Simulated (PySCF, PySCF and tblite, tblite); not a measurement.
**C₄H₁₃BN₂: a path driven as rotation about a bond, and NMR exchange**

How fast is rotation about a bond in C₄H₁₃BN₂ (`CCNB(N)CC`), and when do the exchanging lines merge?

Computed with tblite 0.8.0 (tight binding) and PySCF 2.14.0 (DFT, with response routines of our own); each step states its level. Atoms count from 0 throughout.

### 1 The starting structure

20 atoms, charge 0, multiplicity 1; geometry from: force field or distance geometry start.

Bonds of the start (Å): B3–C5 1.60, B3–N4 1.51, C0–C1 1.54, C0–H7 1.11, C0–H8 1.11, C0–H9 1.11, C1–H10 1.12, C1–H11 1.10, C1–N2 1.46, C5–C6 1.52, C5–H15 1.12, C5–H16 1.10, C6–H17 1.11, C6–H18 1.10, C6–H19 1.11, N2–B3 1.54, N2–H12 1.05, N4–H13 1.05, N4–H14 1.04.

### 2 GFN2-xTB relaxation, start minimum

The job: settings as JSON, then the geometry in Å.

```
{"job": {"xc": "GFN2-xTB", "basis": "xTB", "kind": "relax"}, "charge": 0, "multiplicity": 1}
C      3.140500    -0.047900     0.241000
C      1.816300    -0.242400    -0.518300
N      0.734600     0.392700     0.225600
B     -0.629700     0.050700    -0.410800
N     -0.988000     0.513500    -1.800000
C     -1.708600    -0.763200     0.454400
C     -2.953600     0.076600     0.702800
H      3.064700    -0.475400     1.265500
H      3.962300    -0.551600    -0.303400
H      3.360700     1.036900     0.326900
H      1.637600    -1.344400    -0.600200
H      1.919300     0.186000    -1.526400
H      0.833300     1.435300     0.160900
H     -0.841800     1.549100    -1.836300
H     -0.307300     0.097200    -2.470000
H     -1.255800    -1.045700     1.444000
H     -1.977100    -1.686600    -0.085300
H     -2.698600     0.997600     1.259100
H     -3.445700     0.342400    -0.248500
H     -3.668200    -0.510100     1.323700
```

Command:

```bash
$ OMP_NUM_THREADS=1 python ens_run.py task.json out
```

The driver reads the study from task.json and runs its stages one after another.

The program printed:

```text
step      E/eV     max force
  0    -605.37921    1.917
  1    -605.54951    1.021
  2    -605.61785    0.416
  3    -605.63138    0.282
  4    -605.63782    0.198
  5    -605.64117    0.194
  6    -605.64703    0.158
  7    -605.65108    0.160
  8    -605.65467    0.156
  9    -605.65813    0.156
 10    -605.66300    0.198
 11    -605.66923    0.179
 12    -605.67642    0.203
 13    -605.68404    0.257
 14    -605.69386    0.352
 15    -605.70977    0.621
 16    -605.73479    0.747
 17    -605.78207    1.059
 18    -605.85154    1.966
 19    -605.85684    2.513
 20    -605.98691    1.704
 21    -606.08486    0.654
 22    -606.17515    2.286
 23    -606.26584    1.188
 24    -606.35309    0.501
 25    -606.41714    1.285
 26    -606.45150    0.649
 27    -606.48182    0.451
 28    -606.50420    0.363
 29    -606.51415    0.395
 30    -606.53625    0.313
 31    -606.55217    0.246
 32    -606.56017    0.178
 33    -606.56505    0.141
 34    -606.56908    0.139
 35    -606.57327    0.113
 36    -606.57540    0.101
 37    -606.57687    0.080
 38    -606.57829    0.096
 39    -606.57986    0.093
 40    -606.58098    0.059
 41    -606.58171    0.066
 42    -606.58234    0.076
 43    -606.58310    0.069
 44    -606.58392    0.055
 45    -606.58464    0.063
 46    -606.58520    0.055
 47    -606.58566    0.039
 48    -606.58601    0.034
 49    -606.58622    0.029
 50    -606.58635    0.030
 51    -606.58645    0.032
 52    -606.58654    0.026
 53    -606.58662    0.022
 54    -606.58671    0.018
 55    -606.58683    0.021
 56    -606.58696    0.023
 57    -606.58708    0.023
 58    -606.58719    0.023
 59    -606.58729    0.024
 60    -606.58740    0.023
 61    -606.58749    0.016
 62    -606.58756    0.014
 63    -606.58760    0.013
 64    -606.58764    0.017
 65    -606.58767    0.017
 66    -606.58771    0.016
 67    -606.58775    0.013
 68    -606.58778    0.011
 69    -606.58782    0.012
 70    -606.58787    0.017
 71    -606.58793    0.021
 72    -606.58799    0.020
 73    -606.58805    0.022
 74    -606.58812    0.020
 75    -606.58819    0.026
 76    -606.58826    0.029
 77    -606.58831    0.024
 78    -606.58836    0.017
 79    -606.58842    0.020
 80    -606.58851    0.035
 81    -606.58867    0.053
 82    -606.58896    0.072
 83    -606.58966    0.099
 84    -606.59004    0.351
 85    -606.59257    0.161
 86    -606.59695    0.213
 87    -606.58697    0.184
 88    -606.58728    0.730
 89    -606.58725    0.281
 90    -606.58628    0.336
 91    -606.59838    0.315
 92    -606.52887    2.072
 93    -606.58843    0.793
 94    -606.58609    0.304
 95    -606.59008    0.917
 96    -606.59373    1.479
 97    -606.60018    1.644
 98    -606.58669    1.806
 99    -606.60881    2.033
100    -606.61129    2.002
101    -606.62519    1.865
102    -606.62735    2.005
103    -606.62797    2.021
104    -606.62734    2.093
105    -606.62824    1.987
106    -606.62859    1.967
107    -606.63203    1.798
108    -606.63693    1.629
109    -606.64771    1.342
110    -606.66503    1.069
111    -606.69266    0.782
112    -606.72477    0.995
113    -606.72860    0.670
114    -606.77433    0.918
115    -606.79545    0.965
116    -606.83095    0.958
117    -606.84778    0.746
118    -606.86678    0.367
119    -606.88451    0.341
120    -606.90164    0.373
121    -606.92022    0.262
122    -606.93321    0.329
123    -606.94814    0.316
124    -606.96182    0.609
125    -606.97858    0.345
126    -607.00442    0.298
127    -607.02412    0.336
128    -607.03489    0.305
129    -607.04860    0.217
130    -607.06573    0.378
131    -607.07450    0.288
132    -607.08230    0.232
133    -607.08812    0.199
134    -607.09167    0.135
135    -607.09458    0.161
136    -607.09717    0.140
137    -607.09998    0.165
138    -607.10241    0.143
139    -607.10425    0.187
140    -607.10598    0.158
141    -607.10803    0.242
142    -607.10964    0.237
143    -607.11043    0.298
144    -607.11071    0.297
145    -607.11083    0.312
146    -607.11050    0.326
147    -607.11144    0.292
148    -607.11381    0.283
149    -607.12199    0.250
150    -607.13065    0.239
151    -607.14209    0.210
152    -607.15259    0.201
153    -607.16363    0.271
154    -607.17268    0.267
155    -607.17784    0.271
156    -607.18416    0.242
157    -607.18914    0.188
158    -607.19554    0.159
159    -607.20050    0.204
160    -607.20556    0.186
161    -607.20876    0.163
162    -607.21171    0.157
163    -607.21389    0.124
164    -607.21593    0.112
165    -607.21761    0.095
166    -607.21961    0.125
167    -607.22199    0.109
168    -607.22496    0.098
169    -607.22696    0.091
170    -607.23040    0.102
171    -607.23226    0.189
172    -607.23472    0.148
173    -607.23669    0.104
174    -607.23966    0.103
175    -607.24238    0.091
176    -607.24533    0.140
177    -607.24815    0.120
178    -607.25095    0.122
179    -607.25322    0.087
180    -607.25490    0.102
181    -607.25582    0.206
182    -607.25826    0.114
183    -607.26024    0.105
184    -607.26191    0.085
185    -607.26312    0.093
186    -607.26444    0.091
187    -607.26567    0.061
188    -607.26651    0.056
189    -607.26696    0.052
190    -607.26721    0.031
191    -607.26739    0.038
192    -607.26754    0.029
193    -607.26776    0.027
194    -607.26788    0.026
195    -607.26803    0.023
196    -607.26811    0.019
197    -607.26818    0.014
198    -607.26824    0.015
199    -607.26829    0.016
200    -607.26834    0.017
201    -607.26840    0.016
202    -607.26847    0.016
203    -607.26857    0.021
204    -607.26869    0.023
205    -607.26885    0.028
206    -607.26910    0.032
207    -607.26952    0.038
208    -607.27007    0.047
209    -607.27066    0.048
210    -607.27133    0.062
211    -607.27204    0.067
212    -607.27287    0.060
213    -607.27379    0.049
214    -607.27461    0.058
215    -607.27523    0.046
216    -607.27528    0.125
217    -607.27603    0.051
218    -607.27637    0.043
219    -607.27706    0.036
220    -607.27726    0.039
221    -607.27760    0.035
222    -607.27778    0.025
223    -607.27790    0.017
224    -607.27797    0.018
225    -607.27804    0.019
226    -607.27811    0.019
227    -607.27817    0.019
228    -607.27823    0.017
229    -607.27830    0.018
230    -607.27839    0.022
231    -607.27850    0.020
232    -607.27860    0.020
233    -607.27869    0.021
234    -607.27878    0.019
235    -607.27891    0.023
236    -607.27907    0.026
237    -607.27923    0.021
238    -607.27934    0.018
239    -607.27941    0.016
240    -607.27945    0.013
241    -607.27949    0.010
242    -607.27951    0.009
243    -607.27953    0.009
244    -607.27954    0.009
245    -607.27956    0.007
246    -607.27957    0.008
247    -607.27958    0.008
248    -607.27959    0.006
249    -607.27960    0.005
250    -607.27961    0.006
251    -607.27962    0.006
252    -607.27963    0.008
253    -607.27964    0.008
254    -607.27965    0.007
255    -607.27966    0.005
256    -607.27967    0.006
257    -607.27969    0.008
258    -607.27970    0.013
259    -607.27973    0.013
260    -607.27976    0.013
261    -607.27979    0.013
262    -607.27982    0.013
263    -607.27985    0.015
264    -607.27988    0.014
265    -607.27992    0.015
266    -607.27996    0.014
267    -607.28001    0.016
268    -607.28007    0.018
269    -607.28011    0.013
270    -607.28015    0.011
271    -607.28018    0.013
272    -607.28021    0.014
273    -607.28024    0.014
274    -607.28028    0.011
275    -607.28030    0.011
276    -607.28032    0.010
277    -607.28034    0.013
278    -607.28036    0.011
279    -607.28038    0.011
280    -607.28040    0.008
281    -607.28041    0.008
282    -607.28042    0.008
283    -607.28044    0.007
284    -607.28045    0.008
285    -607.28047    0.008
286    -607.28048    0.010
287    -607.28050    0.009
288    -607.28052    0.006
289    -607.28053    0.005
290    -607.28053    0.006
291    -607.28054    0.006
292    -607.28055    0.006
293    -607.28056    0.007
294    -607.28057    0.008
295    -607.28058    0.008
296    -607.28059    0.006
297    -607.28060    0.006
298    -607.28061    0.006
299    -607.28061    0.006
300    -607.28062    0.004
301    -607.28062    0.004
302    -607.28062    0.003
```

The energy fell by 1.901 eV, and the atoms moved 1.10 Å (root mean square).

### 3 Relaxed scan, rotation

The job: settings as JSON, then the geometry in Å.

```
{"job": {"xc": "GFN2-xTB", "basis": "xTB", "coordinate": [["t", [2, 3, 4, 13], 0.25], ["t", [2, 3, 4, 14], 0.25], ["t", [5, 3, 4, 13], 0.25], ["t", [5, 3, 4, 14], 0.25]], "kind": "drive"}, "charge": 0, "multiplicity": 1}
C      2.812604     0.073846     0.485473
C      1.831372    -0.673320    -0.421913
N      0.859927     0.209891    -1.017117
B     -0.502991     0.361681    -0.699339
N     -1.234408     1.356954    -1.369062
C     -1.202664    -0.587130     0.386017
C     -2.688891    -0.323597     0.627762
H      2.269920     0.580707     1.279521
H      3.522015    -0.619934     0.929639
H      3.365137     0.818890    -0.083740
H      1.299809    -1.425829     0.161374
H      2.395581    -1.190743    -1.210207
H      1.279635     0.849656    -1.675681
H     -0.836613     1.966178    -2.061687
H     -2.213372     1.514536    -1.221028
H     -0.681478    -0.494008     1.342603
H     -1.088672    -1.631385     0.082015
H     -2.846465     0.693545     0.981461
H     -3.258013    -0.463328    -0.289348
H     -3.087584    -1.005930     1.377869
```

The program printed:

```text
point  coordinate     E/eV
  0     13.800     -607.24560
  1     28.300     -607.14571
  2     43.000     -606.99998
  3     58.200     -606.84233
  4     73.700     -606.71906
  5     89.400     -606.67462
  6    105.100     -606.71281
  7    120.700     -606.83426
  8    135.800     -606.99238
  9    150.600     -607.14280
 10    165.100     -607.24290
 11    179.400     -607.27747
```

Hardware: 1 thread of Arm Neoverse V1, shared host.

The highest point is number 5, 13.2 kcal/mol above the first.

### 4 Nudged elastic band, leg 1

The job, as its differences from that of step 3:

```diff
@@ -1,2 +1,2 @@
-{"job": {"xc": "GFN2-xTB", "basis": "xTB", "coordinate": [["t", [2, 3, 4, 13], 0.25], ["t", [2, 3, 4, 14], 0.25], ["t", [5, 3, 4, 13], 0.25], ["t", [5, 3, 4, 14], 0.25]], "kind": "drive"}, "charge": 0, "multiplicity": 1}
+{"job": {"xc": "GFN2-xTB", "basis": "xTB", "kind": "neb"}, "charge": 0, "multiplicity": 1}
 C      2.812604     0.073846     0.485473
```

The program printed:

```text
image   E - E0 / eV
  0       0.0000
  1       0.1679
  2       0.5056
  3       0.6047
  4       0.3466
  5       0.0837
  6       0.0001
```

The highest point is number 3, 13.9 kcal/mol above the first.

### 5 Saddle search, leg 1

The job: settings as JSON, then the geometry in Å.

```
{"job": {"xc": "GFN2-xTB", "basis": "xTB", "kind": "saddle"}, "charge": 0, "multiplicity": 1}
C      2.836619     0.118497     0.617956
C      1.809466    -0.604386    -0.252212
N      0.813978     0.300921    -0.785743
B     -0.558807     0.346175    -0.543141
N     -1.391511     1.343591    -1.241903
C     -1.243613    -0.681443     0.473138
C     -2.718560    -0.394901     0.752550
H      2.339143     0.612012     1.449152
H      3.558861    -0.591732     1.012249
H      3.370110     0.869343     0.038299
H      1.297067    -1.363879     0.337930
H      2.327279    -1.107751    -1.079675
H      1.229607     0.983067    -1.407521
H     -1.435928     1.205345    -2.242000
H     -1.111540     2.301642    -1.084810
H     -0.704484    -0.684367     1.424741
H     -1.159779    -1.697386     0.075959
H     -2.835248     0.588703     1.199501
H     -3.282443    -0.407675    -0.175388
H     -3.140216    -1.135776     1.430919
```

The program printed:

```text
step      E/eV     max force
  0    -606.67590   0.0575
  1    -606.67579   0.0743
  2    -606.67591   0.0415
  3    -606.67588   0.0244
  4    -606.67607   0.0059
  5    -606.67611   0.0181
  6    -606.67615   0.0014
lowest wavenumbers (cm-1): -433.6 31.7 48.9 121.4 159.1 189.0
```

Point group C1; 1 imaginary mode, 434i cm⁻¹, carried by H14, H13. Steps downhill from it reached both ends.

### 6 Saddle search, other pyramid

The job: settings as JSON, then the geometry in Å.

```
{"job": {"xc": "GFN2-xTB", "basis": "xTB", "kind": "saddle"}, "charge": 0, "multiplicity": 1}
C      2.829257     0.124510     0.591631
C      1.804814    -0.626187    -0.258632
N      0.806887     0.267223    -0.805780
B     -0.556911     0.348651    -0.527065
N     -1.370932     1.379037    -1.201443
C     -1.241971    -0.665964     0.501220
C     -2.733557    -0.420245     0.724469
H      2.329400     0.635579     1.410832
H      3.558579    -0.568655     1.002549
H      3.354726     0.865210    -0.008303
H      1.296575    -1.373177     0.350924
H      2.321756    -1.144875    -1.076647
H      1.219228     0.933264    -1.446801
H     -1.806724     2.029712    -0.562144
H     -2.105914     0.996784    -1.780888
H     -0.733509    -0.615703     1.468446
H     -1.109281    -1.692237     0.145597
H     -2.894522     0.578528     1.120369
H     -3.270822    -0.495042    -0.216543
H     -3.150122    -1.144236     1.424001
```

The program printed:

```text
step      E/eV     max force
  0    -606.70891   0.4928
  1    -606.73868   0.0695
  2    -606.73890   0.0246
  3    -606.73899   0.0180
  4    -606.73905   0.0119
  5    -606.73911   0.0122
  6    -606.73913   0.0017
lowest wavenumbers (cm-1): -358.4 35.8 54.7 122.2 157.6 209.6
```

Point group C1; 1 imaginary mode, 358i cm⁻¹, carried by H13, H14. Steps downhill from it reached both ends.

### 7 Shieldings, start: PBE0/pcSseg-1

The job: settings as JSON, then the geometry in Å.

```
{"job": {"kind": "nmr", "xc": "PBE0", "basis": "pcSseg-1", "pop": false}, "charge": 0, "multiplicity": 1}
C      2.812604     0.073846     0.485473
C      1.831372    -0.673320    -0.421913
N      0.859927     0.209891    -1.017117
B     -0.502991     0.361681    -0.699339
N     -1.234408     1.356954    -1.369062
C     -1.202664    -0.587130     0.386017
C     -2.688891    -0.323597     0.627762
H      2.269920     0.580707     1.279521
H      3.522015    -0.619934     0.929639
H      3.365137     0.818890    -0.083740
H      1.299809    -1.425829     0.161374
H      2.395581    -1.190743    -1.210207
H      1.279635     0.849656    -1.675681
H     -0.836613     1.966178    -2.061687
H     -2.213372     1.514536    -1.221028
H     -0.681478    -0.494008     1.342603
H     -1.088672    -1.631385     0.082015
H     -2.846465     0.693545     0.981461
H     -3.258013    -0.463328    -0.289348
H     -3.087584    -1.005930     1.377869
```

The program printed:

```text
coarse grid: 15616 points
cycle   1  E = -294.1790442988  dE =  6.001e-01  |g| = 5.944e-01  |ddm| = 3.675e+00
cycle   2  E = -294.1561420837  dE =  2.290e-02  |g| = 6.897e-01  |ddm| = 1.080e+00
cycle   3  E = -294.2680640557  dE = -1.119e-01  |g| = 4.313e-02  |ddm| = 5.924e-01
cycle   4  E = -294.2683469614  dE = -2.829e-04  |g| = 2.357e-02  |ddm| = 4.413e-02
cycle   5  E = -294.2684660765  dE = -1.191e-04  |g| = 4.839e-03  |ddm| = 1.838e-02
cycle   6  E = -294.2684710751  dE = -4.999e-06  |g| = 1.044e-03  |ddm| = 4.354e-03
final grid: 147864 points
cycle   7  E = -294.3036438365  dE = -5.887e-05  |g| = 1.092e-02  |ddm| = 3.817e-02
cycle   8  E = -294.3036345558  dE =  9.281e-06  |g| = 1.275e-02  |ddm| = 1.773e-02
cycle   9  E = -294.3036727298  dE = -3.817e-05  |g| = 4.691e-04  |ddm| = 9.210e-03
cycle  10  E = -294.3036727626  dE = -3.280e-08  |g| = 2.843e-04  |ddm| = 4.910e-04
cycle  11  E = -294.3036727796  dE = -1.702e-08  |g| = 5.051e-05  |ddm| = 2.161e-04
cycle  12  E = -294.3036727801  dE = -4.750e-10  |g| = 2.017e-05  |ddm| = 4.641e-05
converged SCF energy = -294.3036727801

GIAO shielding tensors (ppm)
atom      isotropic    diamagn.    paramagn.     s11        s22        s33       span
  0 C      163.868     247.836     -83.968    144.938    160.298    186.367     41.430
  1 C      145.485     243.519     -98.034    122.786    145.490    168.179     45.393
  2 N      172.375     323.617    -151.242    120.865    182.962    213.297     92.432
  3 B       73.019     195.128    -122.110     54.601     55.613    108.841     54.240
  4 N      204.799     317.929    -113.129    158.983    210.703    244.713     85.729
  5 C      178.934     253.527     -74.593    169.693    182.974    184.134     14.441
  6 C      176.398     245.603     -69.205    170.325    171.760    187.110     16.785
  7 H       30.668      31.351      -0.684     26.860     30.126     35.017      8.157
  8 H       30.746      28.407       2.339     26.571     27.587     38.080     11.509
  9 H       30.750      29.590       1.160     27.235     28.927     36.088      8.853
 10 H       28.693      32.509      -3.817     23.678     30.496     31.904      8.227
 11 H       28.710      29.520      -0.810     22.979     28.100     35.052     12.073
 12 H       29.676      35.344      -5.668     22.305     31.130     35.594     13.289
 13 H       29.825      32.354      -2.529     23.688     27.287     38.500     14.812
 14 H       29.451      32.684      -3.232     22.204     28.892     37.257     15.053
 15 H       31.000      34.721      -3.721     25.051     31.509     36.440     11.389
 16 H       30.918      33.544      -2.626     25.086     31.367     36.302     11.216
 17 H       30.869      30.519       0.351     26.631     29.191     36.786     10.155
 18 H       30.871      29.790       1.081     26.562     29.132     36.919     10.357
 19 H       30.474      28.277       2.197     25.253     28.264     37.903     12.650
```

It took 22 s on 1 thread of Arm Neoverse V1, shared host; peak memory 0.85 GiB.

Key values: HOMO -6.24 eV, LUMO 1.44 eV; dipole 1.22 D.

[end of part 1 of 2]
